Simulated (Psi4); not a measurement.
**M06-L/def2-SVP run of AlGeH4Cl (SMILES [Cl][AlH][GeH3])**

Aim: the energy change on altering one bond length of AlGeH4Cl at M06-L/def2-SVP, from 2 runs. 

The calculation is run with Psi4 1.11.

## (1) The system as given

AlGeH4Cl: 7 atoms, total charge 0, spin state singlet. SMILES: `[Cl][AlH][GeH3]`. Geometry: relaxed at PBE0-D4/def2-TZVP.

Bond lengths: Cl1–Al2 2.102 Å, Al2–Ge3 2.467 Å, Al2–H4 1.580 Å, Ge3–H5 1.540 Å, Ge3–H6 1.540 Å, Ge3–H7 1.540 Å. Angles: Cl1–Al2–Ge3 116.8°, Cl1–Al2–H4 116.5°, Ge3–Al2–H4 126.7°, Al2–Ge3–H5 111.0°, Al2–Ge3–H6 111.0°, Al2–Ge3–H7 112.3°, H5–Ge3–H6 107.2°, H5–Ge3–H7 107.6°, H6–Ge3–H7 107.6°.

## (2) Energy and gradient at M06-L/def2-SVP

alclgeh4.xyz

```xyz
7
AlClGeH4
Cl    -2.499300    -1.527200    -0.126900
Al    -0.425400    -1.314700     0.144500
Ge     0.501100     0.959800    -0.093300
H      0.379500    -2.632000     0.480000
H      0.225700     1.522500    -1.499900
H     -0.144000     1.926400     0.916800
H      2.023700     0.997300     0.133100
```

run.py

```python
import psi4

psi4.set_memory('1600 MB')
psi4.set_num_threads(1)
psi4.set_output_file('alclgeh4.out', False)

with open('alclgeh4.xyz') as f:
    atoms = ''.join(f.readlines()[2:])
m = psi4.geometry('0 1\n' + atoms + 'symmetry c1')

options = {'basis': 'def2-SVP', 'puream': True, 'e_convergence': 1e-09, 'd_convergence': 1e-08, 'scf_type': 'pk', 'dft_radial_points': 99, 'dft_spherical_points': 590}
psi4.set_options(options)

energy_value, wavefunction = psi4.gradient("m06-l", return_wfn=True)
print('gradient / Eh bohr^-1')
print(energy_value.np.round(6))
print(f'energy = {wavefunction.energy():.10f} Eh')
```

Started as:

```
$ python run.py
```

alclgeh4.out:

```text
[...]
  Running in c1 symmetry.
[...]
  Nuclear repulsion =  276.638620203239952
[...]
  Multiplicity = 1
[...]
  Nalpha       = 33
  Nbeta        = 33
[...]
    Number of basis functions: 88
[...]
   @RKS iter   1: -2779.89967191658434   -1.68663e+00   2.85322e-02 DIIS/ADIIS
[...]
   @RKS iter  13: -2781.55574898869554   -2.72848e-12   6.31970e-09 DIIS
[...]
    Orbital Energies [Eh]
    ---------------------
    Doubly Occupied:
       1A   -398.029800     2A   -101.125214     3A    -55.781204
       4A    -49.644748     5A    -44.079042     6A    -44.078983
       7A    -44.078942     8A     -9.395524     9A     -7.104103
      10A     -7.100298    11A     -7.099155    12A     -6.206392
      13A     -4.330460    14A     -4.330371    15A     -4.330308
      16A     -4.137182    17A     -2.650055    18A     -2.643839
      19A     -2.639744    20A     -1.119440    21A     -1.119324
      22A     -1.117839    23A     -1.117750    24A     -1.117711
      25A     -0.772412    26A     -0.520248    27A     -0.398417
      28A     -0.329637    29A     -0.321022    30A     -0.314742
      31A     -0.305176    32A     -0.304144    33A     -0.252931
[...]
  @RKS Final Energy: -2781.55574898869554
   => Energetics <=
    Nuclear Repulsion Energy =            276.6386202032399524
    One-Electron Energy =               -4421.8429433274550320
    Two-Electron Energy =                1491.1233740554412179
    DFT Exchange-Correlation Energy =    -127.4747999199214945
    Empirical Dispersion Energy =           0.0000000000000000
    VV10 Nonlocal Energy =                  0.0000000000000000
    Total Energy =                      -2781.5557489886955409
[...]
 Multipole Moments:
 ------------------------------------------------------------------------------------
     Multipole            Electronic (a.u.)      Nuclear  (a.u.)        Total (a.u.)
 ------------------------------------------------------------------------------------
 L = 1.  Multiply by 2.5417464519 to convert [e a0] to [Debye]
 Dipole X            :          3.3235833           -2.8520298            0.4715535
 Dipole Y            :          5.5712227           -5.5384974            0.0327253
 Dipole Z            :         -0.4251040            0.4896396            0.0645356
 Magnitude           :                                                    0.4770728
[...]
  -Total Gradient:
     Atom            X                  Y                   Z
    ------   -----------------  -----------------  -----------------
       1        0.002871763061     0.000611878648     0.000323347457
       2       -0.003279420763     0.001900548269    -0.000796613368
       3       -0.000118314752     0.000738393560    -0.000134398829
       4        0.000938408988    -0.000781308481     0.000266344411
       5        0.000268399053    -0.000868570626     0.001509042153
       6        0.000652884400    -0.001297106227    -0.001015651284
       7       -0.001657280383    -0.000328653220    -0.000204024962
[...]
```

On the terminal:

```text
gradient / Eh bohr^-1
[[ 0.002872  0.000612  0.000323]
 [-0.003279  0.001901 -0.000797]
 [-0.000118  0.000738 -0.000134]
 [ 0.000938 -0.000781  0.000266]
 [ 0.000268 -0.000869  0.001509]
 [ 0.000653 -0.001297 -0.001016]
 [-0.001657 -0.000329 -0.000204]]
energy = -2781.5557489887 Eh
```

Wall time 43 s (1 thread of Intel Xeon Platinum 8259CL at 2.50GHz (Skylake/Cascade Lake), shared host); peak memory 0.93 GiB.

## (3) The distorted shape, same level

job.dat

```
memory 1600 MB

molecule geom {
  Cl    -2.638288    -1.868407    -0.091227
  Al    -0.564388    -1.655907     0.180173
  Ge     0.501100     0.959800    -0.093300
  H      0.240512    -2.973207     0.515673
  H      0.225700     1.522500    -1.499900
  H     -0.144000     1.926400     0.916800
  H      2.023700     0.997300     0.133100
  symmetry c1
}

set basis def2-SVP
set puream true
set e_convergence 1e-09
set d_convergence 1e-08
set scf_type pk
set dft_radial_points 99
set dft_spherical_points 590

energy_value, wavefunction = gradient("m06-l", return_wfn=True)
oeprop(wavefunction, "DIPOLE", "LOWDIN_CHARGES", "MAYER_INDICES", title="M06-L")
print_variables()
```

Started as:

```
$ psi4 -n 1 job.dat job.out
```

job.out (excerpt; [...] marks lines left out):

```text
[...]
  Running in c1 symmetry.
[...]
  Nuclear repulsion =  257.866592709693634
[...]
  Multiplicity = 1
[...]
  Nalpha       = 33
  Nbeta        = 33
[...]
    Number of basis functions: 88
[...]
   @RKS iter   1: -2779.83667228552258   -1.76374e+00   2.85243e-02 ADIIS/DIIS
[...]
   @RKS iter  14: -2781.54198173834857    1.81899e-12   1.94289e-09 DIIS
[...]
  @RKS Final Energy: -2781.54198173834857
   => Energetics <=
    Nuclear Repulsion Energy =            257.8665927096936343
    One-Electron Energy =               -4384.1769442132799668
    Two-Electron Energy =                1472.1888197709838551
    DFT Exchange-Correlation Energy =    -127.4204500057463321
    Empirical Dispersion Energy =           0.0000000000000000
    VV10 Nonlocal Energy =                  0.0000000000000000
    Total Energy =                      -2781.5419817383485679
[...]
  -Total Gradient:
     Atom            X                  Y                   Z
    ------   -----------------  -----------------  -----------------
       1        0.001674967497     0.000115519214     0.000227289246
       2       -0.014454138219    -0.029217825607     0.002678029369
       3        0.011563488025     0.028692264281    -0.002997634313
       4        0.000282871828    -0.001383809444     0.000267814461
       5        0.000898594280     0.000532450289     0.001990354367
       6        0.001461861479    -0.000088971765    -0.001716588643
       7       -0.001773271537     0.001330498505    -0.000501392998
[...]
 Multipole Moments:
 ------------------------------------------------------------------------------------
     Multipole            Electronic (a.u.)      Nuclear  (a.u.)        Total (a.u.)
 ------------------------------------------------------------------------------------
 L = 1.  Multiply by 2.5417464519 to convert [e a0] to [Debye]
 Dipole X            :          3.6185518           -3.1932353            0.4253166
 Dipole Y            :          6.2853416           -6.3761359           -0.0907943
 Dipole Z            :         -0.4991384            0.5772143            0.0780758
 Magnitude           :                                                    0.4418525
[...]
```

Run time: 44 s. Hardware: 1 thread of Intel Xeon Platinum 8259CL at 2.50GHz (Skylake/Cascade Lake), shared host; peak memory 0.91 GiB.

## (4) Summary of results

Level: M06-L/def2-SVP.

```
                                                           quantity           value
                                          first shape: total energy  -2781.55575 Eh
                                         first shape: dipole moment          1.21 D
                                           first shape: HOMO energy        -6.88 eV
                                           first shape: LUMO energy        -2.23 eV
                                         first shape: HOMO–LUMO gap         4.65 eV
                              first shape: largest force on an atom      0.199 eV/Å
                                      distorted shape: total energy  -2781.54198 Eh
                                     distorted shape: dipole moment          1.12 D
                                       distorted shape: HOMO energy        -6.50 eV
                                       distorted shape: LUMO energy        -2.19 eV
                                     distorted shape: HOMO–LUMO gap         4.31 eV
                          distorted shape: largest force on an atom      1.682 eV/Å
energy change with the Al2–Ge3 bond stretched from 2.467 to 2.838 Å        0.375 eV
```

In words: With the Al2–Ge3 bond stretched from 2.467 to 2.838 Å the energy rises by 0.37 eV (36.1 kJ/mol). The first shape isn't relaxed at this level, so the change isn't measured from a minimum.
